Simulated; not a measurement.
# Zn4SO3: a trial structure relaxed

The task: take a trial cell of Zn4SO3 to zero force and stress.

Program: an electronic-structure code. Level of theory: DFT PBE, scalar-relativistic, plane waves, PAW. These are calculated values, not measurements.

### 1 The system as given

Symmetry: P-4m2, No. 115, tetragonal system. Conventional cell: a = 3.382 Å, b = 3.382 Å, c = 9.566 Å, α = 90.00°, β = 90.00°, γ = 90.00°. Around Zn (site symmetry 2mm) lie 4 O at 2.07 Å. Zn (site symmetry 2mm) has 2 S at 2.07 Å and 2 O at 2.07 Å as nearest neighbours. S (site symmetry -4m2) has 4 Zn at 2.07 Å as nearest neighbours. O (site symmetry 2mm) has 4 Zn at 2.07 Å as nearest neighbours. O (site symmetry -4m2) is surrounded by 4 Zn at 2.07 Å.

As a file:

```
Zn S O
1.0
     3.38220    0.00000    0.00000
     0.00000    3.38220    0.00000
     0.00000    0.00000    9.56630
Zn S O
4 1 3
Direct
  0.50000 0.00000 0.62500
  0.00000 0.50000 0.87500
  0.50000 0.00000 0.12500
  0.00000 0.50000 0.37500
  0.50000 0.50000 0.00000
  0.00000 0.00000 0.75000
  0.00000 0.00000 0.25000
  0.50000 0.50000 0.50000
```

The start is an ordering of an alloy on its end members' structure types: elements ordered on the sites of the ZnS type, O/S on S (P-4m2, No. 115).

### 2 The guess as it stands, on a coarse mesh

input.yaml reads:

```yaml
crystal:
  lattice:
    - [3.3821969, 0.0, 0.0]
    - [0.0, 3.3821969, 0.0]
    - [0.0, 0.0, 9.56629746]
  atoms:
    - { symbol: Zn, position: [0.5, 0.0, 0.625] }
    - { symbol: Zn, position: [0.0, 0.5, 0.875] }
    - { symbol: Zn, position: [0.5, 0.0, 0.125] }
    - { symbol: Zn, position: [0.0, 0.5, 0.375] }
    - { symbol: S, position: [0.5, 0.5, 0.0] }
    - { symbol: O, position: [0.0, 0.0, 0.75] }
    - { symbol: O, position: [0.0, 0.0, 0.25] }
    - { symbol: O, position: [0.5, 0.5, 0.5] }
basis:
  ecutwfc: 420
kpoints:
  mp_grid: { grid: [6, 6, 2] }
hamiltonian:
  xc: pbe
scf:
  occupations: { method: gaussian, width: 0.1 }
  lower_state_search: "off"
output:
  forces: true
  stress: true
  eigenvalues: true
```

On the command line:

```console
$ dft run input.yaml --threads 1 --pin off --max-ram 2560MiB --backend cpu --events-out ev --progress --plain --runs-dir out
```

What it wrote (excerpt; [...] marks lines left out):

```text
[...]
SCF converged after 9 iterations
Free energy (F): -15881.395410 eV
[...]
E sigma→0 (E₀):  -15881.395410 eV
Fermi energy:    7.363124 eV
[...]
--- Forces (eV/Å), atoms counted from 1 ---
  atom   1  Zn     0.00000000    -0.00000000    -0.07474097
  atom   2  Zn     0.00000000     0.00000000    -3.77321417
  atom   3  Zn    -0.00000000    -0.00000000     3.77321417
  atom   4  Zn     0.00000000     0.00000000     0.07474097
  atom   5  S     -0.00000000     0.00000000     0.00000000
  atom   6  O      0.00000000    -0.00000000    -0.35373407
  atom   7  O      0.00000000     0.00000000     0.35373407
  atom   8  O      0.00000000     0.00000000    -0.00000000
[...]
--- Stress (GPa, compression-positive) ---
        7.449456       0.000000       0.000000
        0.000000       7.449456       0.000000
        0.000000       0.000000       5.703768
  P = ⅓ Tr σ = 6.8676 GPa (68.676 kbar)
--- Band table (eV; the first three rows and the last of 20) ---
[...]
```

Wall time 9.4 s (1 thread of Arm Neoverse V2, shared host); peak memory 0.35 GiB.

The probe gives pressure 6.9 GPa, largest force 3.77 eV/Å, gap on this mesh 0.93 eV. A cheap, loose relaxation comes first.

### 3 Rough relaxation on the coarse mesh

input.yaml, as its differences from that of step 2:

```diff
@@ -27 +27,6 @@
   eigenvalues: true
+relax:
+  adjacent_minimum: "off"
+  f_tol: 0.04
+  max_steps: 70
+  cell: { stress_tol: 0.4 }
```

On the command line:

```console
$ dft run input.yaml --threads 1 --pin off --max-ram 2560MiB --backend cpu --events-out ev --progress --plain --runs-dir out
```

What it wrote:

```text
Warning: RAYON_NUM_THREADS=1 ignored (pool sized by the plan → 1); use --threads N
Engine: dft, aarch64-unknown-linux-gnu
Pseudopotentials: kind: paw
Pseudopotential: Zn, paw, valence charge 12, recommended cutoff 420 eV (normal), Zn.paw
Pseudopotential: S, paw, valence charge 6, recommended cutoff 420 eV (normal), S.paw
Pseudopotential: O, paw, valence charge 6, recommended cutoff 420 eV (normal), O.paw
Functional definition: PBE
  parameter kappa = 0.804
  parameter beta = 0.06672455060314922
  exchange = pbe_x(kappa = kappa, mu = beta*pi^2/3)
  correlation = pbe_c(beta = beta)
Crystal: 8 atoms, lattice volume = 109.431 Å³
Basis set: ecut = 420 eV, 2111 PW (Γ), exchange–correlation on 48×48×128 points (8 copies of the dense FFT grid, shifted against one another)
Bands: 44, of which v1, the nominal top of the filled ones, is band 36 counted from 1 (35 counted from 0)
Symmetry: 8 space group operations
Space group: P-4m2 (ITA 115), of the structure as read, at distance tolerance 4.8e-5 Å
k-points: 20 of 72
Non-local potential: Zn, projectors of the file, l = 0: 2, l = 1: 2, l = 2: 3, l = 3: 1
Non-local potential: S, projectors of the file, l = 0: 2, l = 1: 2, l = 2: 2
Non-local potential: O, projectors of the file, l = 0: 2, l = 1: 2, l = 2: 1
PAW form: soft (Blöchl's): semilocal exchange-correlation on the pseudo side does not see the compensation charge
PAW one-centre angular grid: Zn, 590 points (default); XC on 64 Gauss nodes
PAW one-centre angular grid: S, 110 points (default); XC on 64 Gauss nodes
PAW one-centre angular grid: O, 110 points (default); XC on 64 Gauss nodes
Initial density: superposition of atomic densities (neutral atoms: chi_scale 0, normalization atom), corrected by the library's trained network
Initial wavefunctions: pseudopotential atomic-orbital guess
Functional: x = pbe(κ = 0.804, μ = 0.2195149727645171), c = pbe(β = 0.06672455060314922)
SCF iter   1: F=—  HF=-15881.398328 eV  |F-HF|=—  |Δ(HF+E_count)|=         —  Δρ=2.38e-3  dr2=6.29e-3  ethr=1.77e-3  ⟨swp⟩=7.0  Hψ=3913  notcnv=0  defer=4
preconditioner: auto → Resta (q_TF=auto, 2.544 Å⁻¹)  ε∞=7.4  [insulator: Δε(μ)=0.945 eV  Ē_g=11.876 eV  σ=0.100 eV  W_gap=1.00  n_scr=26 (ndim 8)  ℏωp=30.1 eV  f_vac=0.023  D(μ)=0.00/eV (n_scr^D=0)  ε∞_Penn≈7.4]
SCF iter   2: F=—  HF=-15881.395722 eV  |F-HF|=—  |Δ(HF+E_count)|=   2.61e-3  Δρ=9.64e-4  dr2=2.16e-3  ethr=8.73e-6  ⟨swp⟩=2.0  Hψ=1741  notcnv=0  defer=5
SCF iter   3: F=—  HF=-15881.395523 eV  |F-HF|=—  |Δ(HF+E_count)|=   1.99e-4  Δρ=7.20e-4  dr2=9.89e-4  ethr=3.00e-6  ⟨swp⟩=2.1  Hψ=1334  notcnv=0  defer=5
SCF iter   4: F=—  HF=-15881.395408 eV  |F-HF|=—  |Δ(HF+E_count)|=   1.16e-4  Δρ=3.13e-4  dr2=9.33e-5  ethr=1.37e-6  ⟨swp⟩=2.0  Hψ=1470  notcnv=0  defer=5
SCF iter   5: F=—  HF=-15881.395410 eV  |F-HF|=—  |Δ(HF+E_count)|=   2.05e-6  Δρ=1.47e-4  dr2=2.60e-5  ethr=1.30e-7  ⟨swp⟩=2.0  Hψ=1418  notcnv=0  defer=5
SCF iter   6: F=—  HF=-15881.395411 eV  |F-HF|=—  |Δ(HF+E_count)|=   1.30e-6  Δρ=8.92e-5  dr2=8.36e-6  ethr=3.61e-8  ⟨swp⟩=2.0  Hψ=1540  notcnv=0  defer=5
SCF iter   7: F=—  HF=-15881.395410 eV  |F-HF|=—  |Δ(HF+E_count)|=   1.12e-6  Δρ=2.97e-5  dr2=5.95e-7  ethr=1.16e-8  ⟨swp⟩=2.0  Hψ=1483  notcnv=0  defer=5
SCF iter   8: F=—  HF=-15881.395410 eV  |F-HF|=—  |Δ(HF+E_count)|=   2.03e-7  Δρ=1.32e-5  dr2=1.91e-7  ethr=8.27e-10  ⟨swp⟩=2.0  Hψ=1468  notcnv=0  defer=5
SCF iter   9: F=-15881.395410 eV  HF=-15881.395410 eV  |F-HF|=5.41e-9  |Δ(HF+E_count)|=   6.52e-8  Δρ=3.78e-6  dr2=2.66e-8  ethr=1.39e-10  ⟨swp⟩=8.4  Hψ=3671  notcnv=0
SCF 1 converged in 9 iterations: F = -15881.395410 eV  dr2 = 2.66e-8
relax step   1: F+E_penalty+E_count = -15881.39541010 eV  Δ(F+E_penalty+E_count) = +0.000e0 eV  max|allowed force component| = 3.773e0 eV/Å  Δτ_max = 0.0000 Å  P = +6.868 GPa  Ω = 109.431 Å³  (9 SCF iters, dr2 threshold 1.00e-7 eV, accepted)
Crystal: 8 atoms, lattice volume = 112.252 Å³
Basis set: ecut = 420 eV, 2179 PW (Γ), exchange–correlation on 48×48×128 points (8 copies of the dense FFT grid, shifted against one another)
Initial density: handed on by an earlier stage of this run
Initial wavefunctions: those handed on with the density
iter 1 solved again at ethr=4.84e-4 eV; its pass at ethr=3.10e-3 eV (dr2=3.48e-1 eV) is discarded
SCF iter   1: F=—  HF=-15882.605695 eV  |F-HF|=—  |Δ(HF+E_count)|=         —  Δρ=2.55e-2  dr2=3.50e-1  ethr=4.84e-4  ⟨swp⟩=1.2  Hψ=4744  notcnv=0
preconditioner: auto → Resta (q_TF=auto, 2.534 Å⁻¹)  ε∞=7.3  [insulator: Δε(μ)=0.560 eV  Ē_g=11.826 eV  σ=0.100 eV  W_gap=1.00  n_scr=26 (ndim 8)  ℏωp=29.7 eV  f_vac=0.024  D(μ)=0.00/eV (n_scr^D=0)  ε∞_Penn≈7.3]
SCF iter   2: F=—  HF=-15882.506619 eV  |F-HF|=—  |Δ(HF+E_count)|=   9.91e-2  Δρ=1.07e-2  dr2=5.56e-2  ethr=4.84e-4  ⟨swp⟩=2.1  Hψ=1684  notcnv=0
SCF iter   3: F=—  HF=-15882.489481 eV  |F-HF|=—  |Δ(HF+E_count)|=   1.71e-2  Δρ=5.30e-3  dr2=1.79e-2  ethr=7.72e-5  ⟨swp⟩=2.0  Hψ=1778  notcnv=0  defer=33
SCF iter   4: F=—  HF=-15882.484996 eV  |F-HF|=—  |Δ(HF+E_count)|=   4.49e-3  Δρ=1.09e-3  dr2=1.52e-3  ethr=2.48e-5  ⟨swp⟩=2.0  Hψ=1480  notcnv=0  defer=33
SCF iter   5: F=—  HF=-15882.485911 eV  |F-HF|=—  |Δ(HF+E_count)|=   9.16e-4  Δρ=3.43e-4  dr2=2.11e-4  ethr=2.11e-6  ⟨swp⟩=2.0  Hψ=1479  notcnv=0  defer=34
SCF iter   6: F=—  HF=-15882.485887 eV  |F-HF|=—  |Δ(HF+E_count)|=   2.41e-5  Δρ=3.22e-4  dr2=9.36e-5  ethr=2.93e-7  ⟨swp⟩=2.0  Hψ=1531  notcnv=0  defer=34
SCF iter   7: F=—  HF=-15882.485877 eV  |F-HF|=—  |Δ(HF+E_count)|=   9.62e-6  Δρ=7.56e-5  dr2=8.54e-6  ethr=1.30e-7  ⟨swp⟩=2.0  Hψ=1518  notcnv=0  defer=34
SCF iter   8: F=—  HF=-15882.485881 eV  |F-HF|=—  |Δ(HF+E_count)|=   3.90e-6  Δρ=6.16e-5  dr2=2.73e-6  ethr=1.19e-8  ⟨swp⟩=2.0  Hψ=1472  notcnv=0  defer=34
SCF iter   9: F=-15882.485880 eV  HF=-15882.485880 eV  |F-HF|=2.02e-9  |Δ(HF+E_count)|=   1.28e-6  Δρ=1.24e-5  dr2=1.93e-7  ethr=1.11e-9  ⟨swp⟩=8.1  Hψ=4481  notcnv=0
SCF 2 converged in 9 iterations: F = -15882.485880 eV  dr2 = 1.93e-7
relax step   2: F+E_penalty+E_count = -15882.48587994 eV  Δ(F+E_penalty+E_count) = -1.090e0 eV  max|allowed force component| = 1.328e0 eV/Å  Δτ_max = 0.1940 Å  P = +0.454 GPa  Ω = 112.252 Å³  energy of the carried Pulay correction = -8.248e-3 eV  (9 SCF iters, dr2 threshold 8.00e-7 eV, accepted)
Crystal: 8 atoms, lattice volume = 111.605 Å³
iter 1 solved again at ethr=1.36e-4 eV; its pass at ethr=3.10e-3 eV (dr2=9.80e-2 eV) is discarded
SCF iter   1: F=—  HF=-15882.706967 eV  |F-HF|=—  |Δ(HF+E_count)|=         —  Δρ=1.43e-2  dr2=9.78e-2  ethr=1.36e-4  ⟨swp⟩=1.4  Hψ=4389  notcnv=0
preconditioner: auto → LDOS  [insulator: Δε(μ)=0.172 eV  Ē_g=11.787 eV  σ=0.100 eV  W_gap=0.72  n_scr=26 (ndim 8)  ℏωp=29.8 eV  f_vac=0.019  D(μ)=0.34/eV (n_scr^D=2)  ε∞_Penn≈7.4  β→1.0]
SCF iter   2: F=—  HF=-15882.689118 eV  |F-HF|=—  |Δ(HF+E_count)|=   1.78e-2  Δρ=7.54e-3  dr2=4.31e-2  ethr=1.36e-4  ⟨swp⟩=2.0  Hψ=1681  notcnv=0
SCF iter   3: F=—  HF=-15882.674131 eV  |F-HF|=—  |Δ(HF+E_count)|=   1.50e-2  Δρ=3.82e-3  dr2=1.19e-2  ethr=5.98e-5  ⟨swp⟩=2.0  Hψ=1820  notcnv=0  defer=38
SCF iter   4: F=—  HF=-15882.669852 eV  |F-HF|=—  |Δ(HF+E_count)|=   4.28e-3  Δρ=7.39e-4  dr2=4.47e-4  ethr=1.66e-5  ⟨swp⟩=2.0  Hψ=1480  notcnv=0  defer=38
SCF iter   5: F=—  HF=-15882.669831 eV  |F-HF|=—  |Δ(HF+E_count)|=   2.10e-5  Δρ=5.90e-4  dr2=3.51e-4  ethr=6.20e-7  ⟨swp⟩=2.0  Hψ=1554  notcnv=0  defer=38
SCF iter   6: F=—  HF=-15882.669760 eV  |F-HF|=—  |Δ(HF+E_count)|=   7.12e-5  Δρ=1.47e-4  dr2=1.89e-5  ethr=4.88e-7  ⟨swp⟩=2.9  Hψ=1568  notcnv=0  defer=38
SCF iter   7: F=—  HF=-15882.669758 eV  |F-HF|=—  |Δ(HF+E_count)|=   1.56e-6  Δρ=3.57e-5  dr2=1.25e-6  ethr=2.63e-8  ⟨swp⟩=2.1  Hψ=1432  notcnv=0  defer=38
SCF iter   8: F=-15882.669758 eV  HF=-15882.669758 eV  |F-HF|=1.12e-9  |Δ(HF+E_count)|=   1.34e-7  Δρ=6.08e-6  dr2=2.23e-8  ethr=1.11e-9  ⟨swp⟩=8.7  Hψ=3919  notcnv=0
SCF 3 converged in 8 iterations: F = -15882.669758 eV  dr2 = 2.23e-8
relax step   3: F+E_penalty+E_count = -15882.66975786 eV  Δ(F+E_penalty+E_count) = -1.839e-1 eV  max|allowed force component| = 2.789e-1 eV/Å  Δτ_max = 0.1113 Å  P = +0.423 GPa  Ω = 111.605 Å³  energy of the carried Pulay correction = -6.376e-3 eV  (8 SCF iters, dr2 threshold 8.00e-7 eV, accepted)
Crystal: 8 atoms, lattice volume = 111.950 Å³
iter 1 solved again at ethr=1.45e-5 eV; its pass at ethr=3.10e-3 eV (dr2=1.05e-2 eV) is discarded
SCF iter   1: F=—  HF=-15882.685217 eV  |F-HF|=—  |Δ(HF+E_count)|=         —  Δρ=4.31e-3  dr2=1.05e-2  ethr=1.45e-5  ⟨swp⟩=1.4  Hψ=4060  notcnv=0
preconditioner: auto → LDOS  [insulator: Δε(μ)=1.104 eV  Ē_g=11.743 eV  σ=0.100 eV  W_gap=0.83  n_scr=26 (ndim 8)  ℏωp=29.8 eV  f_vac=0.019  D(μ)=0.70/eV (n_scr^D=2)  ε∞_Penn≈7.4  β→1.0]
SCF iter   2: F=—  HF=-15882.682921 eV  |F-HF|=—  |Δ(HF+E_count)|=   2.30e-3  Δρ=1.68e-3  dr2=3.81e-3  ethr=1.45e-5  ⟨swp⟩=2.0  Hψ=1633  notcnv=0
SCF iter   3: F=—  HF=-15882.681678 eV  |F-HF|=—  |Δ(HF+E_count)|=   1.24e-3  Δρ=6.45e-4  dr2=4.82e-4  ethr=5.29e-6  ⟨swp⟩=2.0  Hψ=1507  notcnv=0
SCF iter   4: F=—  HF=-15882.681602 eV  |F-HF|=—  |Δ(HF+E_count)|=   7.58e-5  Δρ=5.03e-4  dr2=2.67e-4  ethr=6.69e-7  ⟨swp⟩=2.0  Hψ=1582  notcnv=0
SCF iter   5: F=—  HF=-15882.681551 eV  |F-HF|=—  |Δ(HF+E_count)|=   5.07e-5  Δρ=1.64e-4  dr2=2.58e-5  ethr=3.71e-7  ⟨swp⟩=2.0  Hψ=1123  notcnv=0
SCF iter   6: F=—  HF=-15882.681545 eV  |F-HF|=—  |Δ(HF+E_count)|=   6.44e-6  Δρ=4.92e-5  dr2=3.21e-6  ethr=3.58e-8  ⟨swp⟩=2.0  Hψ=1504  notcnv=0
SCF iter   7: F=-15882.681544 eV  HF=-15882.681544 eV  |F-HF|=1.50e-8  |Δ(HF+E_count)|=   5.48e-7  Δρ=8.73e-6  dr2=4.98e-8  ethr=1.11e-9  ⟨swp⟩=6.4  Hψ=3781  notcnv=0
SCF 4 converged in 7 iterations: F = -15882.681544 eV  dr2 = 4.98e-8
relax step   4: F+E_penalty+E_count = -15882.68154400 eV  Δ(F+E_penalty+E_count) = -1.179e-2 eV  max|allowed force component| = 1.088e-2 eV/Å  Δτ_max = 0.0343 Å  P = -0.067 GPa  Ω = 111.950 Å³  energy of the carried Pulay correction = -7.375e-3 eV  (7 SCF iters, dr2 threshold 8.00e-7 eV, accepted)
Initial wavefunctions: pseudopotential atomic-orbital guess (no wavefunctions were taken with the density)
iter 1 solved again at ethr=1.84e-7 eV; its pass at ethr=3.10e-3 eV (dr2=1.33e-4 eV) is discarded
SCF iter   1: F=—  HF=-15882.687168 eV  |F-HF|=—  |Δ(HF+E_count)|=         —  Δρ=5.06e-4  dr2=1.45e-5  ethr=1.84e-7  ⟨swp⟩=3.0  Hψ=5858  notcnv=0
preconditioner: auto → LDOS  [insulator: Δε(μ)=1.102 eV  Ē_g=11.737 eV  σ=0.100 eV  W_gap=0.69  n_scr=26 (ndim 8)  ℏωp=29.8 eV  f_vac=0.019  D(μ)=0.66/eV (n_scr^D=2)  ε∞_Penn≈7.4  β→1.0]
SCF iter   2: F=—  HF=-15882.690924 eV  |F-HF|=—  |Δ(HF+E_count)|=   3.76e-3  Δρ=1.80e-4  dr2=2.87e-5  ethr=2.01e-8  ⟨swp⟩=2.0  Hψ=1601  notcnv=0
SCF iter   3: F=—  HF=-15882.690921 eV  |F-HF|=—  |Δ(HF+E_count)|=   3.06e-6  Δρ=1.46e-4  dr2=2.10e-5  ethr=2.01e-8  ⟨swp⟩=2.0  Hψ=1597  notcnv=0
SCF iter   4: F=—  HF=-15882.690917 eV  |F-HF|=—  |Δ(HF+E_count)|=   4.47e-6  Δρ=5.98e-5  dr2=3.41e-6  ethr=2.01e-8  ⟨swp⟩=2.8  Hψ=1547  notcnv=0
SCF iter   5: F=—  HF=-15882.690914 eV  |F-HF|=—  |Δ(HF+E_count)|=   2.82e-6  Δρ=1.40e-5  dr2=1.78e-7  ethr=4.74e-9  ⟨swp⟩=2.9  Hψ=1672  notcnv=0
SCF iter   6: F=-15882.690914 eV  HF=-15882.690914 eV  |F-HF|=1.73e-9  |Δ(HF+E_count)|=   5.18e-8  Δρ=1.72e-6  dr2=2.70e-9  ethr=7.11e-12  ⟨swp⟩=3.6  Hψ=3969  notcnv=0
SCF 5 converged in 6 iterations: F = -15882.690914 eV  dr2 = 2.70e-9
relax step   5: F+E_penalty+E_count = -15882.69091367 eV  Δ(F+E_penalty+E_count) = -9.370e-3 eV  max|allowed force component| = 1.103e-2 eV/Å  Δτ_max = 0.0000 Å  P = +0.061 GPa  Ω = 111.950 Å³  stress off target by 3.12e-1 GPa  SCF on the basis re-selected at this cell (its energy is not comparable with the rows above)  (6 SCF iters)
basis re-selected at this cell: Δ(F+E_penalty+E_count) = -9.370e-3 eV, ΔP = +0.128 GPa vs the last step (what re-selecting the basis moved, of the pressure what is left beyond the Pulay correction that the steps carried, after the strain that the cell walked since its last selection, with what the two solves' SCF thresholds leave and, on support functions, any second-order correction that the steps lacked; it is no measure of the basis error at this ecutwfc). This SCF's stress stands 3.12e-1 GPa from its target on what of the cell is left free (relax.cell.stress_tol is 4.00e-1 GPa) and its largest allowed force component is 1.10e-2 eV/Å (relax.f_tol is 4.00e-2 eV/Å): within both
SCF converged after 6 iterations
Free energy (F): -15882.690914 eV
Harris-Foulkes:  -15882.690914 eV  (|F-HF|=1.73e-9)
Internal energy: -15882.687597 eV  (E = F + TS)
E sigma→0 (E₀):  -15882.689255 eV
Entropy (-TS):   -0.003317 eV (-0.415 meV/atom)
Fermi energy:    7.213175 eV
--- Per-component energies (eV) ---
  E_band       = 79.382063
  E_kinetic    = 1152.634486
  E_local      = -8521.328370  (includes V_loc(G=0)·N_el)
  E_nonlocal   = 2644.348621
  E_hartree    = 3548.615352
  E_xc         = -863.393499
  E_vxc        = -573.019885  (∫ρ·V_xc dr)
  E_paw        = -8398.368961  (= ΣΔE_a)
  E_vpaw       = -1720.489869  (= ΣTr[D̂ρ^β])
  E_aug_tail   = 0.005670  (compensation charges beyond the density's cutoff)
  E_ewald      = -5445.200895
  E_smearing   = -0.003317  (= −TS)
  E_closure    = 0.000000  (closes the sum)
  Σ components = -15882.690914   (vs F -15882.690914, Δ=0.00e0)
--- Forces (eV/Å), atoms counted from 1 ---
  atom   1  Zn    -0.00000000     0.00000000     0.00973442
  atom   2  Zn    -0.00000000     0.00000000     0.00830816
  atom   3  Zn    -0.00000000     0.00000000    -0.00830816
  atom   4  Zn    -0.00000000     0.00000000    -0.00973442
  atom   5  S      0.00000000    -0.00000000     0.00000000
  atom   6  O     -0.00000000     0.00000000    -0.01103356
  atom   7  O     -0.00000000     0.00000000     0.01103356
  atom   8  O     -0.00000000     0.00000000    -0.00000000
  max |Σ_I F_I| component: 1.94e-16 eV/Å
--- Stress (GPa, compression-positive) ---
        0.247469       0.000000       0.000000
        0.000000       0.247469       0.000000
        0.000000       0.000000      -0.312262
  P = ⅓ Tr σ = 0.0609 GPa (0.609 kbar)
--- Band table (eV; the first three rows and the last of 20) ---
  k-point 0: bands = ["-11.2128", "-10.8799", "-10.5783", "-5.8913", "0.3974", "0.4701", "0.5163", "0.6660", "0.6660", "0.7795", "0.8206", "0.8206", "0.9907", "0.9907", "1.1794", "1.3685", "1.3685", "1.4400", "1.4598", "1.5744", "1.7921", "1.8668", "1.8895", "1.9730", "2.7926", "4.1139", "4.1139", "4.2221", "4.5955", "5.0107", "5.0107", "5.6475", "5.6475", "6.3911", "6.9806", "6.9806", "7.1775", "10.2228", "10.6809", "12.0539", "13.0997", "14.5544", "15.0024", "15.7134"]
  k-point 1: bands = ["-11.2082", "-10.8905", "-10.5722", "-5.8908", "0.3972", "0.4632", "0.5511", "0.6929", "0.6929", "0.7522", "0.7522", "0.7541", "1.0729", "1.0729", "1.1780", "1.3216", "1.3216", "1.4411", "1.4586", "1.5774", "1.7258", "1.8629", "1.8670", "1.9728", "3.0121", "3.8947", "4.2171", "4.2171", "4.7962", "4.7962", "5.1523", "5.5429", "5.7946", "5.7946", "6.9516", "6.9516", "8.4639", "8.8293", "11.2673", "12.1291", "13.1001", "14.0617", "15.6995", "15.6995"]
  k-point 2: bands = ["-11.1307", "-10.8365", "-10.5768", "-5.7606", "0.4694", "0.5674", "0.6000", "0.6597", "0.6910", "0.7744", "0.8137", "0.8905", "0.9652", "0.9898", "1.2360", "1.2530", "1.3756", "1.4256", "1.5134", "1.5886", "1.8164", "1.8658", "1.9470", "2.0005", "2.6703", "3.4695", "3.7040", "4.1405", "4.3203", "5.0709", "5.1810", "5.3692", "5.6501", "5.8723", "6.1406", "7.0080", "8.2802", "10.5280", "11.0517", "12.6314", "13.5528", "14.3212", "14.8649", "15.5000"]
  k-point 19: bands = ["-10.5730", "-10.5556", "-10.5504", "-4.7339", "0.4538", "0.4538", "0.5763", "0.5763", "0.8472", "1.2458", "1.2458", "1.2907", "1.2907", "1.3940", "1.4682", "1.5574", "1.6487", "1.6487", "1.7736", "1.8244", "1.8654", "1.8654", "1.9830", "2.0268", "2.5395", "2.5395", "2.8537", "2.8537", "3.7069", "3.8142", "3.9891", "4.2991", "4.2991", "4.4642", "4.4642", "4.5444", "11.3644", "11.5062", "12.4207", "12.4247", "12.4247", "12.4971", "14.5142", "14.5142"]
--- Relaxed structure (4 steps of the walk, 4 accepted, 1 SCFs on fresh bases) ---
  F+E_penalty+E_count = -15882.69091367 eV   max|allowed force component| = 1.103e-2 eV/Å   (the final SCF, on the basis selected at the relaxed cell)
  cell:  # Å, volume = 111.9497 Å³
    - [3.438182030662747, 4.766433432051935e-34, 5.603385085084248e-18]
    - [3.4045953086085246e-34, 3.438182030662747, -1.45594915087909e-84]
    - [1.5848766376328745e-17, -1.2868893979775205e-85, 9.470335060011244]
  atoms:
    - { symbol: Zn, position: [0.5, 9.466801097664599e-34, 0.6118294298438138] }
    - { symbol: Zn, position: [2.7868927949025862e-18, 0.5, 0.8395002715922135] }
    - { symbol: Zn, position: [0.5, -3.6301267366984553e-34, 0.16049972840778665] }
    - { symbol: Zn, position: [-1.0339506446754618e-18, 0.5, 0.3881705701561863] }
    - { symbol: S, position: [0.5, 0.5, 1.8133697841095577e-19] }
    - { symbol: O, position: [1.993755859407341e-18, -8.185579896476909e-34, 0.7246033318361398] }
    - { symbol: O, position: [-1.993755859407343e-18, -3.630126736698455e-34, 0.27539666816386016] }
    - { symbol: O, position: [0.5, 0.5, 0.5] }
```

It took 52 s on 1 thread of Arm Neoverse V2, shared host; peak memory 0.37 GiB.

Step by step:

```csv
step,E - E(step 1) (eV/cell),largest force component (eV/Å),pressure (GPa),volume (Å³)
1,0.0000,3.7732,6.87,109.43
2,-1.0905,1.3279,0.45,112.25
3,-1.2743,0.2789,0.42,111.61
4,-1.2861,0.0109,-0.07,111.95
5,-1.2955,0.0110,0.06,111.95
```

Step 1 is the start. Step 5 repeats the geometry before it on a plane-wave basis chosen anew for that cell, so its energy need not be comparable with the rows above.

|  | before | after | change |
| --- | --- | --- | --- |
| a (Å) | 3.382 | 3.438 | +1.7 % |
| b (Å) | 3.382 | 3.438 | +1.7 % |
| c (Å) | 9.566 | 9.470 | -1.0 % |
| volume (Å³/atom) | 13.68 | 13.99 | +2.3 % |
| shortest distance (Å) | 2.071 | 2.019 | -2.5 % |
| space group (0.01 Å) | P-4m2 | P-4m2 | same |

The run keeps the 8 symmetry operations of the start, so it could not have lowered the symmetry.

[end of part 1 of 4]
